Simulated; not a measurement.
# ScBe5Mo: a trial structure relaxed

Aim: relax ScBe5Mo from this start, TbIn5Rh type (P4/mmm, No. 123), and see where it ends.

Method: DFT PBE, scalar-relativistic, plane waves, PAW.

## (1) The starting structure

Symmetry: P4/mmm, No. 123, tetragonal system. The conventional cell has a = 3.546 Å, b = 3.546 Å, c = 5.733 Å, α = 90.00°, β = 90.00°, γ = 90.00°. Sc (site symmetry 4/mmm) is surrounded by 12 Be at 2.48 to 2.51 Å. Be (site symmetry 4/mmm) is surrounded by 8 Be at 2.48 Å and 4 Sc at 2.51 Å. Be (site symmetry 2mm) is surrounded by 2 Mo at 2.11 Å and 7 Be at 2.27 to 2.51 Å and 2 Sc at 2.48 Å. Mo (site symmetry 4/mmm) has 8 Be at 2.11 Å in its first shell of neighbours.

As a file:

```
Sc Be Mo
1.0
     3.54613    0.00000    0.00000
     0.00000    3.54613    0.00000
     0.00000    0.00000    5.73316
Sc Be Mo
1 5 1
Direct
  0.00000 0.00000 0.00000
  0.50000 0.50000 0.00000
  0.00000 0.50000 0.30190
  0.50000 0.00000 0.30190
  0.00000 0.50000 0.69810
  0.50000 0.00000 0.69810
  0.00000 0.00000 0.50000
```

## (2) Quick check of gap, pressure and forces

Contents of input.yaml:

```yaml
crystal:
  lattice:
    - [3.5461251659, 0.0, 0.0]
    - [0.0, 3.5461251659, 0.0]
    - [0.0, 0.0, 5.7331593171]
  atoms:
    - { symbol: Sc, position: [0.0, 0.0, 0.0] }
    - { symbol: Be, position: [0.5, 0.5, 0.0] }
    - { symbol: Be, position: [0.0, 0.5, 0.3019] }
    - { symbol: Be, position: [0.5, 0.0, 0.3019] }
    - { symbol: Be, position: [0.0, 0.5, 0.6981] }
    - { symbol: Be, position: [0.5, 0.0, 0.6981] }
    - { symbol: Mo, position: [0.0, 0.0, 0.5] }
basis:
  ecutwfc: 420
kpoints:
  mp_grid: { grid: [6, 6, 4] }
hamiltonian:
  xc: pbe
scf:
  occupations: { method: gaussian, width: 0.1 }
  lower_state_search: "off"
output:
  forces: true
  stress: true
  eigenvalues: true
```

On the command line:

```console
$ dft run input.yaml --threads 1 --pin off --max-ram 2560MiB --backend cpu --events-out ev --progress --plain --runs-dir out
```

What it wrote, cut to the lines that bear on the results:

```text
[...]
SCF converged after 6 iterations
Free energy (F): -7549.839023 eV
[...]
E sigma→0 (E₀):  -7549.832559 eV
Entropy (-TS):   -0.012928 eV (-1.847 meV/atom)
Fermi energy:    11.372901 eV
[...]
--- Forces (eV/Å), atoms counted from 1 ---
  atom   1  Sc    -0.00000000     0.00000000     0.00000000
  atom   2  Be     0.00000000     0.00000000     0.00000000
  atom   3  Be     0.00000000     0.00000000    -1.92535518
  atom   4  Be     0.00000000     0.00000000    -1.92535518
  atom   5  Be     0.00000000     0.00000000     1.92535518
  atom   6  Be     0.00000000     0.00000000     1.92535518
  atom   7  Mo     0.00000000     0.00000000     0.00000000
[...]
--- Stress (GPa, compression-positive) ---
       40.846280       0.000000       0.000000
        0.000000      40.846280       0.000000
        0.000000       0.000000      43.003539
  P = ⅓ Tr σ = 41.5654 GPa (415.654 kbar)
--- Band table (eV; the first three rows and the last of 30) ---
  k-point 0: bands = ["-48.2412", "-36.3236", "-22.5964", "-22.5964", "-22.5784", "-15.1379", "-15.0444", "-15.0444", "3.1676", "6.1465", "7.2896", "7.3608", "8.3648", "8.3648", "9.7041", "10.7819", "11.6725", "11.6725", "12.0902", "14.9161", "14.9161", "14.9444", "17.0724", "17.0724", "17.4029"]
[...]
```

Wall time 3 s (1 thread of Arm Neoverse V2, shared host); peak memory 0.35 GiB.

Read-out: pressure 41.6 GPa, largest force 1.93 eV/Å, gap on this mesh none (metal). With stress or forces this large, a rough relaxation on a coarse mesh goes ahead of the careful one.

## (3) A loose first relaxation

Changes to input.yaml since step 2:

```diff
@@ -26 +26,6 @@
   eigenvalues: true
+relax:
+  adjacent_minimum: "off"
+  f_tol: 0.04
+  max_steps: 70
+  cell: { stress_tol: 0.4 }
```

On the command line:

```console
$ dft run input.yaml --threads 1 --pin off --max-ram 2560MiB --backend cpu --events-out ev --progress --plain --runs-dir out
```

What it wrote:

```text
Warning: RAYON_NUM_THREADS=1 ignored (pool sized by the plan → 1); use --threads N
Engine: dft, aarch64-unknown-linux-gnu
Pseudopotentials: kind: paw
Pseudopotential: Sc, paw, valence charge 11, recommended cutoff 420 eV (normal), Sc.paw
Pseudopotential: Be, paw, valence charge 2, recommended cutoff 420 eV (normal), Be.paw
Pseudopotential: Mo, paw, valence charge 14, recommended cutoff 420 eV (normal), Mo.paw
Functional definition: PBE
  parameter kappa = 0.804
  parameter beta = 0.06672455060314922
  exchange = pbe_x(kappa = kappa, mu = beta*pi^2/3)
  correlation = pbe_c(beta = beta)
Crystal: 7 atoms, lattice volume = 72.094 Å³
Basis set: ecut = 420 eV, 1399 PW (Γ), exchange–correlation on 48×48×80 points (8 copies of the dense FFT grid, shifted against one another)
Bands: 25, of which v1, the nominal top of the filled ones, is band 18 counted from 1 (17 counted from 0)
Symmetry: 16 space group operations
Space group: P4/mmm (ITA 123), of the structure as read, at distance tolerance 4.2e-5 Å
k-points: 30 of 144
Non-local potential: Sc, projectors of the file, l = 0: 3, l = 1: 2, l = 2: 3, l = 3: 1
Non-local potential: Be, projectors of the file, l = 0: 2, l = 1: 2, l = 2: 1
Non-local potential: Mo, projectors of the file, l = 0: 3, l = 1: 2, l = 2: 2, l = 3: 1
PAW form: soft (Blöchl's): semilocal exchange-correlation on the pseudo side does not see the compensation charge
PAW one-centre angular grid: Sc, 590 points (default); XC on 64 Gauss nodes
PAW one-centre angular grid: Be, 110 points (default); XC on 64 Gauss nodes
PAW one-centre angular grid: Mo, 590 points (default); XC on 64 Gauss nodes
Initial density: superposition of atomic densities (neutral atoms: chi_scale 0, normalization atom), corrected by the library's trained network
Initial wavefunctions: pseudopotential atomic-orbital guess
Functional: x = pbe(κ = 0.804, μ = 0.2195149727645171), c = pbe(β = 0.06672455060314922)
SCF iter   1: F=—  HF=-7549.838263 eV  |F-HF|=—  |Δ(HF+E_count)|=         —  Δρ=5.46e-3  dr2=1.48e-2  ethr=1.77e-3  ⟨swp⟩=6.1  Hψ=3547  notcnv=0  defer=1
preconditioner: auto → Kerker (q_TF=auto, 2.419 Å⁻¹)  [metal: Δε(μ)=0.090 eV  Ē_g=5.896 eV  σ=0.100 eV  W_gap=0.41  n_scr=16 (ndim 8)  ℏωp=19.1 eV  f_vac=0.000  D(μ)=2.36/eV (n_scr^D=16)]
SCF iter   2: F=—  HF=-7549.838847 eV  |F-HF|=—  |Δ(HF+E_count)|=   5.84e-4  Δρ=3.12e-3  dr2=5.52e-3  ethr=4.23e-5  ⟨swp⟩=1.0  Hψ=990  notcnv=0  defer=1
SCF iter   3: F=—  HF=-7549.838539 eV  |F-HF|=—  |Δ(HF+E_count)|=   3.07e-4  Δρ=4.16e-4  dr2=1.65e-4  ethr=1.58e-5  ⟨swp⟩=2.0  Hψ=945  notcnv=0  defer=1
SCF iter   4: F=—  HF=-7549.838505 eV  |F-HF|=—  |Δ(HF+E_count)|=   3.43e-5  Δρ=1.62e-4  dr2=2.77e-5  ethr=4.70e-7  ⟨swp⟩=2.2  Hψ=1077  notcnv=0  defer=1
SCF iter   5: F=—  HF=-7549.839023 eV  |F-HF|=—  |Δ(HF+E_count)|=   5.18e-4  Δρ=2.26e-5  dr2=4.69e-7  ethr=7.91e-8  ⟨swp⟩=2.0  Hψ=956  notcnv=0  defer=1
SCF iter   6: F=-7549.839023 eV  HF=-7549.839023 eV  |F-HF|=1.53e-8  |Δ(HF+E_count)|=   5.16e-8  Δρ=5.75e-6  dr2=3.84e-8  ethr=2.86e-10  ⟨swp⟩=7.9  Hψ=2981  notcnv=0
SCF 1 converged in 6 iterations: F = -7549.839023 eV  dr2 = 3.84e-8
relax step   1: F+E_penalty+E_count = -7549.83902314 eV  Δ(F+E_penalty+E_count) = +0.000e0 eV  max|allowed force component| = 1.925e0 eV/Å  Δτ_max = 0.0000 Å  P = +41.565 GPa  Ω = 72.094 Å³  (6 SCF iters, dr2 threshold 1.00e-7 eV, accepted)
Crystal: 7 atoms, lattice volume = 82.746 Å³
Basis set: ecut = 420 eV, 1581 PW (Γ), exchange–correlation on 48×48×80 points (8 copies of the dense FFT grid, shifted against one another)
Initial density: handed on by an earlier stage of this run
Initial wavefunctions: those handed on with the density
iter 1 solved again at ethr=5.04e-4 eV; its pass at ethr=3.10e-3 eV (dr2=1.76e-1 eV) is discarded
SCF iter   1: F=—  HF=-7551.869819 eV  |F-HF|=—  |Δ(HF+E_count)|=         —  Δρ=9.95e-3  dr2=1.79e-1  ethr=5.04e-4  ⟨swp⟩=1.0  Hψ=3960  notcnv=0
preconditioner: auto → Kerker (q_TF=auto, 2.364 Å⁻¹)  [metal: Δε(μ)=0.016 eV  Ē_g=5.335 eV  σ=0.100 eV  W_gap=0.09  n_scr=16 (ndim 8)  ℏωp=17.8 eV  f_vac=0.000  D(μ)=2.62/eV (n_scr^D=16)]
SCF iter   2: F=—  HF=-7551.853960 eV  |F-HF|=—  |Δ(HF+E_count)|=   1.59e-2  Δρ=5.74e-3  dr2=6.11e-2  ethr=5.04e-4  ⟨swp⟩=1.0  Hψ=750  notcnv=0
SCF iter   3: F=—  HF=-7551.846355 eV  |F-HF|=—  |Δ(HF+E_count)|=   7.61e-3  Δρ=1.08e-3  dr2=2.09e-3  ethr=1.75e-4  ⟨swp⟩=1.4  Hψ=772  notcnv=0
SCF iter   4: F=—  HF=-7551.846280 eV  |F-HF|=—  |Δ(HF+E_count)|=   7.49e-5  Δρ=3.53e-4  dr2=1.96e-4  ethr=5.98e-6  ⟨swp⟩=2.0  Hψ=902  notcnv=0
SCF iter   5: F=—  HF=-7551.847600 eV  |F-HF|=—  |Δ(HF+E_count)|=   1.32e-3  Δρ=7.54e-5  dr2=7.75e-6  ethr=5.61e-7  ⟨swp⟩=2.1  Hψ=979  notcnv=0
SCF iter   6: F=-7551.847601 eV  HF=-7551.847601 eV  |F-HF|=8.55e-9  |Δ(HF+E_count)|=   1.26e-6  Δρ=1.48e-5  dr2=1.80e-7  ethr=2.00e-9  ⟨swp⟩=6.6  Hψ=3117  notcnv=0
SCF 2 converged in 6 iterations: F = -7551.847601 eV  dr2 = 1.80e-7
relax step   2: F+E_penalty+E_count = -7551.84760110 eV  Δ(F+E_penalty+E_count) = -2.009e0 eV  max|allowed force component| = 1.075e0 eV/Å  Δτ_max = 0.0317 Å  P = +15.380 GPa  Ω = 82.746 Å³  energy of the carried Pulay correction = -2.747e-3 eV  (6 SCF iters, dr2 threshold 7.00e-7 eV, accepted)
Crystal: 7 atoms, lattice volume = 90.122 Å³
Basis set: ecut = 420 eV, 1757 PW (Γ), exchange–correlation on 48×48×80 points (8 copies of the dense FFT grid, shifted against one another)
iter 1 solved again at ethr=6.29e-4 eV; its pass at ethr=3.10e-3 eV (dr2=2.20e-1 eV) is discarded
SCF iter   1: F=—  HF=-7552.488627 eV  |F-HF|=—  |Δ(HF+E_count)|=         —  Δρ=7.99e-3  dr2=2.18e-1  ethr=6.29e-4  ⟨swp⟩=1.0  Hψ=3990  notcnv=0
preconditioner: auto → Kerker (q_TF=auto, 2.330 Å⁻¹)  [metal: Δε(μ)=0.065 eV  Ē_g=4.940 eV  σ=0.100 eV  W_gap=0.35  n_scr=16 (ndim 8)  ℏωp=17.0 eV  f_vac=0.000  D(μ)=3.79/eV (n_scr^D=36)]
SCF iter   2: F=—  HF=-7552.471172 eV  |F-HF|=—  |Δ(HF+E_count)|=   1.75e-2  Δρ=4.18e-3  dr2=5.90e-2  ethr=6.22e-4  ⟨swp⟩=1.0  Hψ=750  notcnv=0
SCF iter   3: F=—  HF=-7552.464676 eV  |F-HF|=—  |Δ(HF+E_count)|=   6.50e-3  Δρ=8.83e-4  dr2=1.17e-3  ethr=1.69e-4  ⟨swp⟩=1.1  Hψ=753  notcnv=0
SCF iter   4: F=—  HF=-7552.464604 eV  |F-HF|=—  |Δ(HF+E_count)|=   7.28e-5  Δρ=2.21e-4  dr2=1.45e-4  ethr=3.33e-6  ⟨swp⟩=1.8  Hψ=864  notcnv=0
SCF iter   5: F=—  HF=-7552.465696 eV  |F-HF|=—  |Δ(HF+E_count)|=   1.09e-3  Δρ=7.30e-5  dr2=6.32e-6  ethr=4.13e-7  ⟨swp⟩=2.0  Hψ=927  notcnv=0
SCF iter   6: F=-7552.465696 eV  HF=-7552.465696 eV  |F-HF|=3.50e-8  |Δ(HF+E_count)|=   6.69e-7  Δρ=1.32e-5  dr2=1.74e-7  ethr=2.00e-9  ⟨swp⟩=5.6  Hψ=2971  notcnv=0
SCF 3 converged in 6 iterations: F = -7552.465696 eV  dr2 = 1.74e-7
relax step   3: F+E_penalty+E_count = -7552.46569639 eV  Δ(F+E_penalty+E_count) = -6.181e-1 eV  max|allowed force component| = 4.040e-1 eV/Å  Δτ_max = 0.0660 Å  P = +2.657 GPa  Ω = 90.122 Å³  energy of the carried Pulay correction = -4.439e-3 eV  (6 SCF iters, dr2 threshold 7.00e-7 eV, accepted)
[... from here on, the SCF cycles and remarks between the steps are left out ...]
relax step   4: F+E_penalty+E_count = -7552.56127065 eV  Δ(F+E_penalty+E_count) = -9.557e-2 eV  max|allowed force component| = 1.282e-1 eV/Å  Δτ_max = 0.0469 Å  P = -0.461 GPa  Ω = 91.786 Å³  energy of the carried Pulay correction = -4.800e-3 eV  (6 SCF iters, dr2 threshold 7.00e-7 eV, accepted)
relax step   5: F+E_penalty+E_count = -7552.61931893 eV  Δ(F+E_penalty+E_count) = -5.805e-2 eV  max|allowed force component| = 8.351e-2 eV/Å  Δτ_max = 0.0419 Å  P = -1.561 GPa  Ω = 91.492 Å³  energy of the carried Pulay correction = -4.737e-3 eV  (6 SCF iters, dr2 threshold 7.00e-7 eV, accepted)
relax step   6: F+E_penalty+E_count = -7552.69253495 eV  Δ(F+E_penalty+E_count) = -7.322e-2 eV  max|allowed force component| = 1.641e-1 eV/Å  Δτ_max = 0.0231 Å  P = -1.302 GPa  Ω = 89.791 Å³  energy of the carried Pulay correction = -4.366e-3 eV  (6 SCF iters, dr2 threshold 7.00e-7 eV, accepted)
relax step   7: F+E_penalty+E_count = -7552.72028836 eV  Δ(F+E_penalty+E_count) = -2.775e-2 eV  max|allowed force component| = 9.399e-2 eV/Å  Δτ_max = 0.0212 Å  P = -0.357 GPa  Ω = 88.129 Å³  energy of the carried Pulay correction = -3.997e-3 eV  (6 SCF iters, dr2 threshold 7.00e-7 eV, accepted)
relax step   8: F+E_penalty+E_count = -7552.72876005 eV  Δ(F+E_penalty+E_count) = -8.472e-3 eV  max|allowed force component| = 5.793e-2 eV/Å  Δτ_max = 0.0025 Å  P = +0.383 GPa  Ω = 88.083 Å³  energy of the carried Pulay correction = -3.987e-3 eV  (6 SCF iters, dr2 threshold 7.00e-7 eV, accepted)
relax step   9: F+E_penalty+E_count = -7552.73205981 eV  Δ(F+E_penalty+E_count) = -3.300e-3 eV  max|allowed force component| = 1.573e-2 eV/Å  Δτ_max = 0.0105 Å  P = +0.375 GPa  Ω = 87.711 Å³  energy of the carried Pulay correction = -3.903e-3 eV  (6 SCF iters, dr2 threshold 7.00e-7 eV, accepted)
relax step  10: F+E_penalty+E_count = -7552.73252934 eV  Δ(F+E_penalty+E_count) = -4.695e-4 eV  max|allowed force component| = 1.650e-4 eV/Å  Δτ_max = 0.0030 Å  P = -0.070 GPa  Ω = 88.134 Å³  energy of the carried Pulay correction = -3.998e-3 eV  (6 SCF iters, dr2 threshold 4.12e-7 eV, accepted)
relax step  11: F+E_penalty+E_count = -7552.77184834 eV  Δ(F+E_penalty+E_count) = -3.932e-2 eV  max|allowed force component| = 2.891e-6 eV/Å  Δτ_max = 0.0000 Å  P = +0.527 GPa  Ω = 88.134 Å³  stress off target by 1.46e0 GPa  SCF on the basis re-selected at this cell (its energy is not comparable with the rows above)  (6 SCF iters)
relax step  12: F+E_penalty+E_count = -7552.77569175 eV  Δ(F+E_penalty+E_count) = -3.843e-3 eV  max|allowed force component| = 1.885e-3 eV/Å  Δτ_max = 0.0001 Å  P = +0.105 GPa  Ω = 88.345 Å³  energy of the carried Pulay correction = -2.886e-5 eV  (6 SCF iters, dr2 threshold 7.00e-7 eV, accepted)
iter 1 solved again at ethr=2.69e-7 eV; its pass at ethr=3.10e-3 eV (dr2=9.41e-5 eV) is discarded
SCF iter   1: F=—  HF=-7552.775312 eV  |F-HF|=—  |Δ(HF+E_count)|=         —  Δρ=3.21e-5  dr2=3.86e-8  ethr=2.69e-7  ⟨swp⟩=2.9  Hψ=5199  notcnv=0
eigensolver tolerance schedule: the retry pair's looser diagonalisation over-reported the residual by 2436.33 of it (diagonalisation noise at 0.27 of the residual, at the tolerance the schedule requests for it); recorded, not acted on — ethr = c·dr2/N_el stays at c = 1.0e-1
preconditioner: auto → Kerker (q_TF=auto, 2.338 Å⁻¹)  [metal: Δε(μ)=0.030 eV  Ē_g=4.926 eV  σ=0.100 eV  W_gap=0.17  n_scr=16 (ndim 8)  ℏωp=17.2 eV  f_vac=0.000  D(μ)=4.31/eV (n_scr^D=38)]
SCF iter   2: F=—  HF=-7552.775729 eV  |F-HF|=—  |Δ(HF+E_count)|=   4.17e-4  Δρ=1.64e-5  dr2=1.36e-8  ethr=1.10e-10  ⟨swp⟩=2.6  Hψ=1368  notcnv=0
iter 3 did not close the SCF: its close was put off for the readings that it lacked (scf_convergence_deferred on its scf_iter line)
SCF iter   3: F=-7552.775730 eV  HF=-7552.775730 eV  |F-HF|=3.02e-8  |Δ(HF+E_count)|=   6.43e-7  Δρ=3.61e-6  dr2=1.95e-9  ethr=3.88e-11  ⟨swp⟩=1.0  Hψ=750  notcnv=0
iter 4 did not close the SCF: its close was put off for the readings that it lacked (scf_convergence_deferred on its scf_iter line)
SCF iter   4: F=-7552.775730 eV  HF=-7552.775730 eV  |F-HF|=3.09e-11  |Δ(HF+E_count)|=   3.04e-8  Δρ=4.83e-7  dr2=3.43e-10  ethr=5.58e-12  ⟨swp⟩=1.5  Hψ=912  notcnv=0
iter 5 did not close the SCF: its close was put off for the readings that it lacked (scf_convergence_deferred on its scf_iter line)
SCF iter   5: F=-7552.775730 eV  HF=-7552.775730 eV  |F-HF|=6.37e-12  |Δ(HF+E_count)|=  9.73e-11  Δρ=1.18e-7  dr2=1.48e-11  ethr=1.00e-12  ⟨swp⟩=2.2  Hψ=913  notcnv=0
SCF iter   6: F=-7552.775730 eV  HF=-7552.775730 eV  |F-HF|=0.00e0  |Δ(HF+E_count)|=  1.00e-11  Δρ=2.00e-8  dr2=4.18e-13  ethr=1.00e-12  ⟨swp⟩=1.0  Hψ=1620  notcnv=0
SCF 13 converged in 6 iterations: F = -7552.775730 eV  dr2 = 4.18e-13
relax step  13: F+E_penalty+E_count = -7552.77572963 eV  Δ(F+E_penalty+E_count) = -3.788e-5 eV  max|allowed force component| = 1.888e-3 eV/Å  Δτ_max = 0.0000 Å  P = +0.104 GPa  Ω = 88.345 Å³  stress off target by 2.83e-1 GPa  SCF on the basis re-selected at this cell (its energy is not comparable with the rows above)  (6 SCF iters)
basis re-selected at this cell: Δ(F+E_penalty+E_count) = -3.788e-5 eV, ΔP = -0.000 GPa vs the last step (what re-selecting the basis moved, of the pressure what is left beyond the Pulay correction that the steps carried, after the strain that the cell walked since its last selection, with what the two solves' SCF thresholds leave and, on support functions, any second-order correction that the steps lacked; it is no measure of the basis error at this ecutwfc). This SCF's stress stands 2.83e-1 GPa from its target on what of the cell is left free (relax.cell.stress_tol is 4.00e-1 GPa) and its largest allowed force component is 1.89e-3 eV/Å (relax.f_tol is 4.00e-2 eV/Å): within both
SCF converged after 6 iterations
Free energy (F): -7552.775730 eV
Harris-Foulkes:  -7552.775730 eV  (|F-HF|=0.00e0)
Internal energy: -7552.754166 eV  (E = F + TS)
E sigma→0 (E₀):  -7552.764948 eV
Entropy (-TS):   -0.021563 eV (-3.080 meV/atom)
Fermi energy:    8.616101 eV
--- Per-component energies (eV) ---
  E_band       = -322.543643
  E_kinetic    = 796.673595
  E_local      = -2343.614606  (includes V_loc(G=0)·N_el)
  E_nonlocal   = 251.647106
  E_hartree    = 848.562756
  E_xc         = -382.192145
  E_vxc        = -456.320511  (∫ρ·V_xc dr)
  E_paw        = -4455.340525  (= ΣΔE_a)
  E_vpaw       = -268.054802  (= ΣTr[D̂ρ^β])
  E_aug_tail   = 0.000042  (compensation charges beyond the density's cutoff)
  E_ewald      = -2268.490388
  E_smearing   = -0.021563  (= −TS)
  E_closure    = 0.000000  (closes the sum)
  Σ components = -7552.775730   (vs F -7552.775730, Δ=0.00e0)
--- Forces (eV/Å), atoms counted from 1 ---
  atom   1  Sc     0.00000000     0.00000000     0.00000000
  atom   2  Be    -0.00000000    -0.00000000     0.00000000
  atom   3  Be     0.00000000     0.00000000    -0.00188750
  atom   4  Be     0.00000000     0.00000000    -0.00188750
  atom   5  Be     0.00000000     0.00000000     0.00188750
  atom   6  Be     0.00000000     0.00000000     0.00188750
  atom   7  Mo     0.00000000     0.00000000     0.00000000
  max |Σ_I F_I| component: 1.73e-18 eV/Å
--- Stress (GPa, compression-positive) ---
        0.015090       0.000000       0.000000
        0.000000       0.015090       0.000000
        0.000000       0.000000       0.283315
  P = ⅓ Tr σ = 0.1045 GPa (1.045 kbar)
--- Band table (eV; the first three rows and the last of 30) ---
  k-point 0: bands = ["-51.4458", "-39.2663", "-25.5864", "-25.5864", "-25.3714", "-18.0303", "-17.9317", "-17.9317", "1.1419", "3.6015", "4.1022", "6.6104", "7.4402", "7.4402", "7.5250", "8.5613", "9.8636", "9.8636", "10.0125", "10.1226", "11.2261", "11.2261", "11.6563", "12.2415", "14.3093"]
  k-point 1: bands = ["-51.4458", "-39.2663", "-25.5864", "-25.5864", "-25.3714", "-18.0306", "-17.9317", "-17.9317", "1.3095", "2.7613", "5.1114", "6.6105", "7.3319", "7.5026", "7.5026", "8.5613", "9.5686", "9.6018", "9.6018", "10.1236", "11.4937", "11.4937", "11.5926", "12.2392", "14.0096"]
  k-point 2: bands = ["-51.4458", "-39.2663", "-25.5864", "-25.5864", "-25.3713", "-18.0309", "-17.9317", "-17.9317", "1.6328", "2.1426", "6.0601", "6.6106", "6.7876", "7.5735", "7.5735", "8.5613", "9.2393", "9.3795", "9.3795", "10.1246", "11.4736", "11.7289", "11.7289", "12.2369", "13.7602"]
  k-point 29: bands = ["-51.4365", "-39.2468", "-25.6631", "-25.6631", "-25.3554", "-18.0559", "-18.0559", "-17.9994", "5.0598", "5.4427", "5.7344", "6.0886", "6.0886", "6.6410", "7.3352", "7.3352", "7.8659", "7.8659", "9.3048", "9.8100", "9.8100", "10.4725", "10.4985", "11.9355", "13.2622"]
--- Relaxed structure (11 steps of the walk, 11 accepted, 2 SCFs on fresh bases) ---
  F+E_penalty+E_count = -7552.77572963 eV   max|allowed force component| = 1.888e-3 eV/Å   (the final SCF, on the basis selected at the relaxed cell)
  cell:  # Å, volume = 88.3455 Å³
    - [3.50822202311704, 4.266455141016077e-33, 0.0]
    - [4.922832855018551e-33, 3.50822202311704, 0.0]
    - [0.0, 0.0, 7.178110288308358]
  atoms:
    - { symbol: Sc, position: [-3.035951046972398e-33, -6.091783736387932e-35, -1.1886962680189076e-19] }
    - { symbol: Be, position: [0.5, 0.5, -1.1886962680189076e-19] }
    - { symbol: Be, position: [1.1612576400171144e-33, 0.5, 0.2673187041513917] }
    - { symbol: Be, position: [0.5, 1.5377965511657899e-34, 0.26731870415139175] }
    - { symbol: Be, position: [1.2045365811890643e-33, 0.5, 0.7326812958486082] }
    - { symbol: Be, position: [0.5, -6.431226412246358e-35, 0.7326812958486082] }
    - { symbol: Mo, position: [4.009060460942268e-34, -6.431226412246364e-35, 0.5] }
```

Wall time 49 s (1 thread of Arm Neoverse V2, shared host); peak memory 0.39 GiB.

The steps of the relaxation:

| step | energy from step 1 (eV/cell) | largest force component (eV/Å) | pressure (GPa) | volume (Å³) |
| --- | --- | --- | --- | --- |
| 1 | 0.0000 | 1.9254 | 41.57 | 72.09 |
| 2 | -2.0086 | 1.0745 | 15.38 | 82.75 |
| 3 | -2.6267 | 0.4040 | 2.66 | 90.12 |
| 4 | -2.7222 | 0.1282 | -0.46 | 91.79 |
| 5 | -2.7803 | 0.0835 | -1.56 | 91.49 |
| 6 | -2.8535 | 0.1641 | -1.30 | 89.79 |
| 7 | -2.8813 | 0.0940 | -0.36 | 88.13 |
| 8 | -2.8897 | 0.0579 | 0.38 | 88.08 |
| 9 | -2.8930 | 0.0157 | 0.37 | 87.71 |
| 10 | -2.8935 | 0.0002 | -0.07 | 88.13 |
| 11 | -2.9328 | 0.0000 | 0.53 | 88.13 |
| 12 | -2.9367 | 0.0019 | 0.10 | 88.35 |
| 13 | -2.9367 | 0.0019 | 0.10 | 88.35 |

Step 1 is the start. Steps 11, 13 each repeat the geometry before them on a plane-wave basis chosen anew, so the energy can jump there without any move.

|  | before | after | change |
| --- | --- | --- | --- |
| a (Å) | 3.546 | 3.508 | -1.1 % |
| b (Å) | 3.546 | 3.508 | -1.1 % |
| c (Å) | 5.733 | 7.178 | +25.2 % |
| volume (Å³/atom) | 10.30 | 12.62 | +22.5 % |
| shortest distance (Å) | 2.106 | 2.422 | +15.0 % |
| space group (0.01 Å) | P4/mmm | P4/mmm | same |

Forces and stress were held to the start's 16 operations: a distortion of lower symmetry was not tested.

(Continued in part 2 of 2.)
